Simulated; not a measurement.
# A Li vacancy in antifluorite Li2Se, 95 atoms, charge −1

Aim: the barrier for an atom's jump, from a relaxed start and a climbing-image band; single points by other levels frame it (PBEsol and HSE06).

Program: an electronic-structure code, PAW, plane waves. These are calculated values, not measurements.

## (1) The starting cell

95 atoms (63 Li, 32 Se); a = 11.895 Å, b = 11.895 Å, c = 11.895 Å, α = 90.00°, β = 90.00°, γ = 90.00°. All atoms were shaken off their sites by about 0.02 Å along each axis. Defect site 1: (0.375, 0.625, 0.625).

The runs, in order: (2) PBEsol relaxation at the single k point (¼, ¼, ¼), on 1 × NVIDIA GB200 with 8 threads of Arm Neoverse-V2; (3) HSE06 single point at the single k point (¼, ¼, ¼), on 1 × NVIDIA GB200 with 8 threads of Arm Neoverse-V2; (4) PBEsol band at the single k point (¼, ¼, ¼), on 1 × NVIDIA GB200 with 8 threads of Arm Neoverse-V2; (5) HSE06 single point at the single k point (¼, ¼, ¼), on 1 × NVIDIA GB200 with 8 threads of Arm Neoverse-V2.

## (2) Relaxing the atoms with PBEsol

in.yaml

```yaml
crystal:
  lattice:
    - [11.894604, 0.000000, 0.000000]
    - [0.000000, 11.894604, 0.000000]
    - [0.000000, 0.000000, 11.894604]
  atoms:
    - { symbol: Li, position: [0.375047, 0.120592, 0.125520] }
    - { symbol: Li, position: [0.374785, 0.126054, 0.629022] }
    - { symbol: Li, position: [0.375326, 0.626020, 0.124981] }
    - { symbol: Li, position: [0.875564, 0.124952, 0.125811] }
    - { symbol: Li, position: [0.875110, 0.124596, 0.624839] }
    - { symbol: Li, position: [0.875173, 0.624169, 0.128142] }
    - { symbol: Li, position: [0.875248, 0.627067, 0.625575] }
    - { symbol: Li, position: [0.126837, 0.375850, 0.124012] }
    - { symbol: Li, position: [0.122010, 0.374287, 0.626552] }
    - { symbol: Li, position: [0.123528, 0.875809, 0.124199] }
    - { symbol: Li, position: [0.126204, 0.876649, 0.624867] }
    - { symbol: Li, position: [0.625017, 0.375412, 0.123283] }
    - { symbol: Li, position: [0.625324, 0.377039, 0.624347] }
    - { symbol: Li, position: [0.623039, 0.873148, 0.125731] }
    - { symbol: Li, position: [0.623103, 0.874652, 0.625387] }
    - { symbol: Li, position: [0.126043, 0.125184, 0.376736] }
    - { symbol: Li, position: [0.124217, 0.124017, 0.873308] }
    - { symbol: Li, position: [0.124266, 0.625417, 0.375178] }
    - { symbol: Li, position: [0.123921, 0.622572, 0.877158] }
    - { symbol: Li, position: [0.623664, 0.126942, 0.373095] }
    - { symbol: Li, position: [0.626848, 0.126512, 0.874542] }
    - { symbol: Li, position: [0.624390, 0.625240, 0.375623] }
    - { symbol: Li, position: [0.624072, 0.630167, 0.877829] }
    - { symbol: Li, position: [0.122784, 0.125265, 0.122712] }
    - { symbol: Li, position: [0.126181, 0.123905, 0.629021] }
    - { symbol: Li, position: [0.125165, 0.624149, 0.124585] }
    - { symbol: Li, position: [0.124199, 0.624970, 0.624508] }
    - { symbol: Li, position: [0.626575, 0.125504, 0.125194] }
    - { symbol: Li, position: [0.624777, 0.123455, 0.625715] }
    - { symbol: Li, position: [0.622115, 0.618898, 0.123382] }
    - { symbol: Li, position: [0.625719, 0.622757, 0.622552] }
    - { symbol: Li, position: [0.376054, 0.376437, 0.377893] }
    - { symbol: Li, position: [0.375691, 0.374907, 0.876131] }
    - { symbol: Li, position: [0.374596, 0.873700, 0.373362] }
    - { symbol: Li, position: [0.373435, 0.875037, 0.877201] }
    - { symbol: Li, position: [0.873116, 0.375579, 0.376317] }
    - { symbol: Li, position: [0.875772, 0.375254, 0.875131] }
    - { symbol: Li, position: [0.879450, 0.875919, 0.375643] }
    - { symbol: Li, position: [0.872540, 0.876287, 0.875723] }
    - { symbol: Li, position: [0.373672, 0.372845, 0.126534] }
    - { symbol: Li, position: [0.375406, 0.375205, 0.625418] }
    - { symbol: Li, position: [0.374478, 0.876449, 0.125863] }
    - { symbol: Li, position: [0.377401, 0.875780, 0.623290] }
    - { symbol: Li, position: [0.875784, 0.373775, 0.122316] }
    - { symbol: Li, position: [0.875031, 0.376496, 0.626252] }
    - { symbol: Li, position: [0.874151, 0.874202, 0.126803] }
    - { symbol: Li, position: [0.874929, 0.875903, 0.625537] }
    - { symbol: Li, position: [0.373694, 0.126086, 0.375237] }
    - { symbol: Li, position: [0.374325, 0.123845, 0.875870] }
    - { symbol: Li, position: [0.375029, 0.626819, 0.375819] }
    - { symbol: Li, position: [0.372139, 0.627172, 0.874733] }
    - { symbol: Li, position: [0.876219, 0.127807, 0.372439] }
    - { symbol: Li, position: [0.873730, 0.124217, 0.872212] }
    - { symbol: Li, position: [0.872035, 0.627150, 0.371558] }
    - { symbol: Li, position: [0.875478, 0.625980, 0.876822] }
    - { symbol: Li, position: [0.124709, 0.372811, 0.376449] }
    - { symbol: Li, position: [0.125951, 0.375141, 0.874518] }
    - { symbol: Li, position: [0.123690, 0.877902, 0.376486] }
    - { symbol: Li, position: [0.125560, 0.872177, 0.874144] }
    - { symbol: Li, position: [0.626797, 0.374127, 0.375955] }
    - { symbol: Li, position: [0.625448, 0.373985, 0.874374] }
    - { symbol: Li, position: [0.625905, 0.877267, 0.374138] }
    - { symbol: Li, position: [0.625472, 0.875915, 0.875196] }
    - { symbol: Se, position: [0.998618, 0.999473, 0.999353] }
    - { symbol: Se, position: [0.001434, 0.003105, 0.497930] }
    - { symbol: Se, position: [0.003025, 0.504827, 0.002365] }
    - { symbol: Se, position: [0.998781, 0.501915, 0.499874] }
    - { symbol: Se, position: [0.499117, 0.002704, 0.000186] }
    - { symbol: Se, position: [0.501035, 0.000353, 0.500519] }
    - { symbol: Se, position: [0.501366, 0.496700, 0.001960] }
    - { symbol: Se, position: [0.501316, 0.502899, 0.499363] }
    - { symbol: Se, position: [0.249944, 0.251673, 0.999509] }
    - { symbol: Se, position: [0.250487, 0.249078, 0.498753] }
    - { symbol: Se, position: [0.248163, 0.748607, 0.999051] }
    - { symbol: Se, position: [0.246477, 0.748956, 0.498463] }
    - { symbol: Se, position: [0.751347, 0.251202, 0.001209] }
    - { symbol: Se, position: [0.747933, 0.249202, 0.500365] }
    - { symbol: Se, position: [0.748953, 0.750051, 0.001560] }
    - { symbol: Se, position: [0.751797, 0.748641, 0.501238] }
    - { symbol: Se, position: [0.252536, 0.000113, 0.249069] }
    - { symbol: Se, position: [0.250423, 0.000460, 0.751161] }
    - { symbol: Se, position: [0.250718, 0.501860, 0.249737] }
    - { symbol: Se, position: [0.253405, 0.498028, 0.753280] }
    - { symbol: Se, position: [0.747580, 0.000859, 0.251421] }
    - { symbol: Se, position: [0.751438, 0.998113, 0.748937] }
    - { symbol: Se, position: [0.749029, 0.497582, 0.251014] }
    - { symbol: Se, position: [0.746319, 0.499605, 0.751717] }
    - { symbol: Se, position: [0.000683, 0.249666, 0.247887] }
    - { symbol: Se, position: [0.002835, 0.248427, 0.751033] }
    - { symbol: Se, position: [0.999271, 0.752180, 0.250668] }
    - { symbol: Se, position: [0.999667, 0.750736, 0.749250] }
    - { symbol: Se, position: [0.499638, 0.246028, 0.245035] }
    - { symbol: Se, position: [0.499782, 0.249827, 0.753421] }
    - { symbol: Se, position: [0.500322, 0.749093, 0.250855] }
    - { symbol: Se, position: [0.496764, 0.750973, 0.748600] }
  symmetry: { detect: false }
kpoints:
  mp_grid: { grid: [1, 1, 1], shift: [0.25, 0.25, 0.25] }
hamiltonian:
  xc: pbesol
total_charge: -1
scf:
  occupations: { method: fermi_dirac, width: 0.01 }
relax:
  f_tol: 0.03
  max_steps: 80
  escape_saddle: false
  adjacent_minimum: "off"
output:
  forces: true
  eigenvalues: true
  populations: true
  charged_corrections: { epsilon: 8 }
```

Launch:

```
> dft run in.yaml --threads 8 --pin off --max-ram 118750MiB --runs-dir r --events-out ev --progress --plain --backend cuda --devices 0, --max-vram 170GiB
```

The log of the run:

```text
Pseudopotentials: kind: paw
Functional definition: PBEsol
  exchange = pbesol_x
  correlation = pbesol_c
Crystal: 95 atoms, lattice volume = 1682.868 Å³
Basis set: ecut = 420 eV, 32987 PW (Γ), exchange–correlation on 160×160×160 points (8 copies of the dense FFT grid, shifted against one another)
Bands: 446, of which v1, the nominal top of the filled ones, is band 351 counted from 1 (350 counted from 0)
Symmetry: 1 space group operations
k-points: 1
Non-local potential: Li, projectors of the file, l = 0: 3, l = 1: 2, l = 2: 1
Non-local potential: Se, projectors of the file, l = 0: 2, l = 1: 2, l = 2: 3, l = 3: 1
PAW form: soft (Blöchl's): semilocal exchange-correlation on the pseudo side does not see the compensation charge
PAW frozen core: Se, regenerated for the run's functional, and the local potential with it (the file was generated under x = pbe(κ = 0.804, μ = 0.2195149727645171), c = pbe(β = 0.06672455060314922))
PAW one-centre angular grid: Li, 110 points (default); XC on 64 Gauss nodes
PAW one-centre angular grid: Se, 590 points (default); XC on 64 Gauss nodes
Initial density: superposition of atomic densities (neutral atoms scaled as one to the charged cell's electrons: chi_scale 0, normalization atom), corrected by the library's trained network
Initial wavefunctions: pseudopotential atomic-orbital guess
Functional: x = pbesol(κ = 0.804, μ = 0.12345679012345678), c = pbesol(β = 0.046)
SCF iter   1: F=—  HF=-186477.322172 eV  |F-HF|=—  |Δ(HF+E_count)|=         —  Δρ=4.05e-3  dr2=3.73e-1  ethr=1.77e-3  ⟨swp⟩=7.0  Hψ=1815  notcnv=0  defer=62
preconditioner: auto → Resta (q_TF=auto, 2.358 Å⁻¹)  ε∞=3.2  [insulator: Δε(μ)=3.089 eV  Ē_g=9.764 eV  σ=0.010 eV  W_gap=1.00  n_scr=364 (ndim 8)  ℏωp=14.5 eV  f_vac=0.046  D(μ)=0.00/eV (n_scr^D=0)  ε∞_Penn≈3.2]
SCF iter   2: F=—  HF=-186477.139625 eV  |F-HF|=—  |Δ(HF+E_count)|=   1.83e-1  Δρ=2.06e-3  dr2=7.09e-2  ethr=5.31e-5  ⟨swp⟩=2.0  Hψ=633  notcnv=0  defer=88
SCF iter   3: F=—  HF=-186477.110263 eV  |F-HF|=—  |Δ(HF+E_count)|=   2.94e-2  Δρ=5.99e-4  dr2=5.57e-3  ethr=1.01e-5  ⟨swp⟩=2.0  Hψ=556  notcnv=0  defer=88
SCF iter   4: F=—  HF=-186477.110924 eV  |F-HF|=—  |Δ(HF+E_count)|=   6.61e-4  Δρ=1.79e-4  dr2=5.89e-4  ethr=7.94e-7  ⟨swp⟩=2.0  Hψ=576  notcnv=0  defer=88
SCF iter   5: F=—  HF=-186477.111311 eV  |F-HF|=—  |Δ(HF+E_count)|=   3.88e-4  Δρ=3.74e-5  dr2=4.34e-5  ethr=8.39e-8  ⟨swp⟩=2.0  Hψ=569  notcnv=0  defer=88
SCF iter   6: F=-186477.111336 eV  HF=-186477.111343 eV  |F-HF|=6.92e-6  |Δ(HF+E_count)|=   3.14e-5  Δρ=1.39e-5  dr2=6.15e-6  ethr=3.21e-9  ⟨swp⟩=13.0  Hψ=2727  notcnv=0
SCF 1 converged in 6 iterations: F = -186477.111336 eV  dr2 = 6.15e-6
relax step   1: F+E_penalty+E_count = -186477.11133564 eV  Δ(F+E_penalty+E_count) = +0.000e0 eV  max|allowed force component| = 4.716e-1 eV/Å  Δτ_max = 0.0000 Å  (6 SCF iters, dr2 threshold 2.25e-5 eV, accepted)
[... 11 lines left out ...]
relax step   2: F+E_penalty+E_count = -186477.50882972 eV  Δ(F+E_penalty+E_count) = -3.975e-1 eV  max|allowed force component| = 2.584e-1 eV/Å  Δτ_max = 0.1941 Å  (6 SCF iters, dr2 threshold 1.39e-5 eV, accepted)
[... 7 lines left out ...]
relax step   3: F+E_penalty+E_count = -186477.59434301 eV  Δ(F+E_penalty+E_count) = -8.551e-2 eV  max|allowed force component| = 1.929e-2 eV/Å  Δτ_max = 0.0466 Å  (5 SCF iters, dr2 threshold 4.17e-6 eV, accepted)
[... 7 lines left out ...]
relax step   4: F+E_penalty+E_count = -186477.59434386 eV  Δ(F+E_penalty+E_count) = -8.484e-7 eV  max|allowed force component| = 1.947e-2 eV/Å  Δτ_max = 0.0000 Å  (4 SCF iters, accepted)
SCF converged after 4 iterations
Free energy (F): -186477.594344 eV
Harris-Foulkes:  -186477.594344 eV  (|F-HF|=4.34e-9)
Internal energy: -186477.594344 eV  (E = F + TS)
E sigma→0 (E₀):  -186477.594344 eV
Fermi energy:    5.132782 eV
--- Per-component energies (eV) ---
  E_band       = -18682.422216
  E_kinetic    = 5253.302596
  E_local      = -95975.507459  (includes V_loc(G=0)·N_el)
  E_nonlocal   = -21079.097751
  E_hartree    = 45464.745875
  E_xc         = -4027.702330
  E_vxc        = -4076.560863  (∫ρ·V_xc dr)
  E_paw        = -60990.374346  (= ΣΔE_a)
  E_vpaw       = 6265.967302  (= ΣTr[D̂ρ^β])
  E_aug_tail   = -0.012496  (compensation charges beyond the density's cutoff)
  E_ewald      = -55155.218846
  E_core_change = 32.270414  (= ΣΔE_core)
  E_smearing   = -0.000000  (= −TS)
  E_closure    = 0.000000  (closes the sum)
  E_deformation_potential = -12.450684  (in the stress; not in F)
  Σ components = -186477.594344   (vs F -186477.594344, Δ=0.00e0)
--- Forces (eV/Å), atoms counted from 1 ---
  atom   1  Li    -0.00246892     0.00045976    -0.00183891
  atom   2  Li     0.00331792     0.00111691    -0.00156545
  atom   3  Li     0.00369937     0.00163523    -0.00729560
  atom   4  Li    -0.00185217    -0.00144623     0.00161261
  atom   5  Li    -0.00109761     0.00314714     0.00213093
  atom   6  Li    -0.00120780     0.00140816     0.00132374
  atom   7  Li     0.00123269    -0.00305457     0.00162016
  atom   8  Li     0.00767855    -0.00130049     0.00062564
  atom   9  Li     0.00135315     0.00806813     0.00502474
  atom  10  Li     0.00690876    -0.00215958    -0.00150430
  atom  11  Li     0.00745523    -0.00348465    -0.00692248
  atom  12  Li    -0.00758011     0.00866310     0.00082975
  atom  13  Li    -0.00216147    -0.00226401    -0.00492409
  atom  14  Li    -0.00404303    -0.00172169    -0.00179984
  atom  15  Li    -0.00673254    -0.00537221     0.00851337
  atom  16  Li     0.00408833    -0.00028973    -0.00124088
  atom  17  Li     0.00638155     0.00268712     0.00311938
  atom  18  Li     0.00641083     0.00848745     0.00465601
  atom  19  Li     0.00629499    -0.00672552    -0.00547973
  atom  20  Li    -0.00665121     0.00072912     0.00343537
  atom  21  Li    -0.00296661     0.00003267    -0.00161517
  atom  22  Li    -0.00334693    -0.00887769     0.00292921
  atom  23  Li    -0.00409891     0.00658828     0.00492793
  atom  24  Li     0.00958180    -0.00398097    -0.00294954
  atom  25  Li     0.00224981    -0.00079860    -0.00083245
  atom  26  Li     0.00023878    -0.00004273    -0.00052607
  atom  27  Li     0.01324959     0.00085700    -0.00423218
  atom  28  Li    -0.00883381     0.00012366     0.00071646
  atom  29  Li    -0.00597305     0.00312906    -0.00070919
  atom  30  Li    -0.00573224    -0.00100011    -0.00533513
  atom  31  Li    -0.01773503     0.00301530     0.00131142
  atom  32  Li     0.00753862    -0.00141138    -0.00106751
  atom  33  Li    -0.01652974     0.00501655    -0.00440155
  atom  34  Li    -0.01065239    -0.00226791     0.00375363
  atom  35  Li     0.01671845    -0.00792604     0.00164820
  atom  36  Li     0.00100122     0.00253941     0.00165261
  atom  37  Li    -0.00292838     0.00366574    -0.00231242
  atom  38  Li    -0.00456529    -0.00448392    -0.00562697
  atom  39  Li    -0.00019618    -0.00093367    -0.00314155
  atom  40  Li     0.00374232     0.00199049     0.00315256
  atom  41  Li    -0.00107615     0.00996933     0.00252318
  atom  42  Li     0.00185743    -0.00098753    -0.00457491
  atom  43  Li     0.00455619    -0.01539090     0.00495764
  atom  44  Li    -0.00165301     0.00912240    -0.00154647
  atom  45  Li     0.00120755    -0.00079859    -0.00019796
  atom  46  Li    -0.00141778    -0.00726472     0.00269375
  atom  47  Li     0.00020402    -0.00247297     0.00046195
  atom  48  Li     0.00363813     0.00167347    -0.00125526
  atom  49  Li     0.00135156    -0.00142401     0.00269639
  atom  50  Li     0.00081143     0.00173941     0.01659962
  atom  51  Li     0.00028305    -0.00128791    -0.00755122
  atom  52  Li     0.00051209    -0.00010771     0.00440356
  atom  53  Li    -0.00406437    -0.00069310    -0.00398167
  atom  54  Li     0.00092348     0.00084713    -0.00395281
  atom  55  Li     0.00007829    -0.00260787     0.00168918
  atom  56  Li     0.00774513     0.00875074     0.00466221
  atom  57  Li     0.01129284     0.00523755    -0.00509116
  atom  58  Li     0.01039773    -0.00904645     0.00444613
  atom  59  Li     0.00911328    -0.00147659    -0.00266474
  atom  60  Li    -0.00927036     0.00579246     0.00276335
  atom  61  Li    -0.00366742     0.00386811    -0.00255920
  atom  62  Li    -0.00853749    -0.00821351     0.00438541
  atom  63  Li    -0.01124856    -0.00444178     0.00143967
  atom  64  Se    -0.01171012     0.00659367    -0.00247161
  atom  65  Se    -0.00679589     0.01801778     0.00049150
  atom  66  Se    -0.01296171    -0.00313862    -0.00006218
  atom  67  Se    -0.01341595    -0.00936776     0.00117203
  atom  68  Se     0.00442383     0.00530592     0.00699396
  atom  69  Se     0.00240769     0.01331181    -0.00441305
  atom  70  Se     0.01305679     0.00223219     0.01693660
  atom  71  Se     0.00858107     0.00278755    -0.00533816
  atom  72  Se    -0.01153495    -0.01088827     0.00377171
  atom  73  Se    -0.01039505    -0.01230778     0.00243093
  atom  74  Se    -0.01165062     0.00637110     0.01090710
  atom  75  Se    -0.00387994    -0.00031842    -0.00488947
  atom  76  Se     0.01747314    -0.00641017     0.00226050
  atom  77  Se     0.01273789    -0.00516169     0.00292861
  atom  78  Se     0.01161374     0.00284920     0.00828877
  atom  79  Se     0.01412441     0.00571992     0.00072686
  atom  80  Se    -0.00792927     0.00542338     0.00180543
  atom  81  Se    -0.01487898     0.01602385    -0.00228497
  atom  82  Se    -0.00643097    -0.01010449    -0.00127008
  atom  83  Se    -0.01545881    -0.00285936    -0.00059687
  atom  84  Se     0.01363840     0.00585049    -0.00136204
  atom  85  Se     0.01495355     0.00147973     0.00003112
  atom  86  Se     0.00764336    -0.00822654    -0.00351265
  atom  87  Se     0.01946965    -0.00497184    -0.00038754
  atom  88  Se    -0.00411104    -0.00539110    -0.00184916
  atom  89  Se    -0.01040120    -0.00548796    -0.00305916
  atom  90  Se    -0.01318580     0.00486067    -0.00475626
  atom  91  Se    -0.01408140     0.00523012     0.00531661
  atom  92  Se     0.00366668    -0.00798831    -0.00242526
  atom  93  Se     0.01306951    -0.01655572    -0.00706511
  atom  94  Se     0.00189984     0.00492217    -0.01025696
  atom  95  Se     0.00523635     0.00759513    -0.01606085
  max |Σ_I F_I| component: 9.70e-6 eV/Å
--- Charged-cell corrections in eV (Makov–Payne, q = -1.000 e, ε = 8.000) ---
  F (periodic)     = -186477.594344  (uncorrected; the corrections below are reported, never added to it)
  E_corr1          = +0.214678  (monopole, q²α_M/2εL)
  F Makov-Payne    = -186477.379666  (F + E_corr1; no measured alignment; for a localised charge, not one spread in a band: unchecked)
--- Band table (eV) ---
  k-point 0: bands = [... 339 lower levels ..., "2.9764", "2.9778", "3.0541", "3.0546", "3.1359", "3.1369", "3.1745", "3.2016", "3.2565", "3.2566", "3.4501", "3.4508", "6.8186", "6.8192", "6.8197", "7.3522", "7.5330", "7.5336", "7.5477", "7.9959", "7.9965", "8.0110", "8.0115", "8.0172", ... 83 higher levels ...]
--- Relaxed structure (4 steps of the walk, 4 accepted, 0 SCFs on fresh bases) ---
  F+E_penalty+E_count = -186477.59434386 eV   max|allowed force component| = 1.947e-2 eV/Å
  atoms:
    - { symbol: Li, position: [0.37496644139419244, 0.12500206091292465, 0.12505182713926924] }
    - { symbol: Li, position: [0.37472542878621984, 0.12499674605409136, 0.6251528096481914] }
[... 28 atoms left out ...]
    - { symbol: Li, position: [0.6110576793090247, 0.6251184930969704, 0.6251887443146082] }
[... 9 atoms left out ...]
    - { symbol: Li, position: [0.37507669062755894, 0.38977266304269687, 0.6253243556540785] }
[... 1 atom left out ...]
    - { symbol: Li, position: [0.3748293242688603, 0.8612735185126401, 0.6250424741332119] }
[... 6 atoms left out ...]
    - { symbol: Li, position: [0.3749339709028507, 0.6252802893308691, 0.3895121393681676] }
    - { symbol: Li, position: [0.37491412729883733, 0.6251559141189522, 0.8613044821104127] }
[... 19 atoms left out ...]
    - { symbol: Se, position: [0.5051881273614995, 0.4947178128623799, 0.49475603579296407] }
[... 3 atoms left out ...]
    - { symbol: Se, position: [0.2444430313801796, 0.7556221666814591, 0.494722982911718] }
[... 7 atoms left out ...]
    - { symbol: Se, position: [0.2446976127341139, 0.4946106917490509, 0.755793610592607] }
[... 11 atoms left out ...]
    - { symbol: Se, position: [0.505068671483612, 0.7553735558487498, 0.7556668862831797] }
--- Löwdin populations: 95 sites ---
  site symbol       q [e]
     0     Li      2.3645
     1     Li      2.3640
[... 28 atoms left out ...]
    30     Li      2.3586
[... 9 atoms left out ...]
    40     Li      2.3576
[... 1 atom left out ...]
    42     Li      2.3586
[... 6 atoms left out ...]
    49     Li      2.3577
    50     Li      2.3585
[... 19 atoms left out ...]
    70     Se     17.1463
[... 3 atoms left out ...]
    74     Se     17.1462
[... 7 atoms left out ...]
    82     Se     17.1463
[... 11 atoms left out ...]
    94     Se     17.1466
  spilling = 0.006717 (of n_electrons = 702.000000)
```

Run time: 3.6 s. Hardware: 1 × NVIDIA GB200 with 8 threads of Arm Neoverse-V2, shared host; peak host memory 2 GiB.

The walk:

| accepted step | energy change (eV) | largest force component (eV/Å) | SCF cycles |
| --- | --- | --- | --- |
| 1 | 0.000 | 0.472 | 6 |
| 2 | -0.398 | 0.258 | 6 |
| 3 | -0.483 | 0.019 | 5 |
| 4 | -0.483 | 0.019 | 4 |

Largest shifts, less the median shift:

| atom | shift (Å) | dx | dy | dz |
| --- | --- | --- | --- | --- |
| Li27 | 0.186 | 0.185 | 0.003 | 0.013 |
| Li31 | 0.179 | -0.173 | 0.028 | 0.032 |
| Li43 | 0.176 | -0.030 | -0.172 | 0.022 |
| Li41 | 0.173 | -0.003 | 0.173 | 0.000 |
| Li50 | 0.165 | 0.000 | -0.018 | 0.164 |
| Li51 | 0.164 | 0.034 | -0.024 | -0.159 |
| Se95 | 0.141 | 0.100 | 0.053 | 0.085 |
| Se71 | 0.121 | 0.047 | -0.097 | -0.054 |

The shell about the vacant site (Å):

| atom | before (Å) | after (Å) | own shift (Å) |
| --- | --- | --- | --- |
| Se71 | 2.569 | 2.683 | 0.121 |
| Se95 | 2.550 | 2.686 | 0.140 |
| Se75 | 2.603 | 2.688 | 0.094 |
| Se83 | 2.589 | 2.688 | 0.115 |
| Li41 | 2.971 | 2.798 | 0.173 |
| Li27 | 2.983 | 2.799 | 0.184 |
| Li50 | 2.964 | 2.801 | 0.164 |
| Li31 | 2.982 | 2.808 | 0.179 |

At the single k point (¼, ¼, ¼) the filled levels end at 3.451 eV and the empty ones begin at 6.819 eV, a spacing of 3.37 eV.

(Part 1 of 2 ends here.)
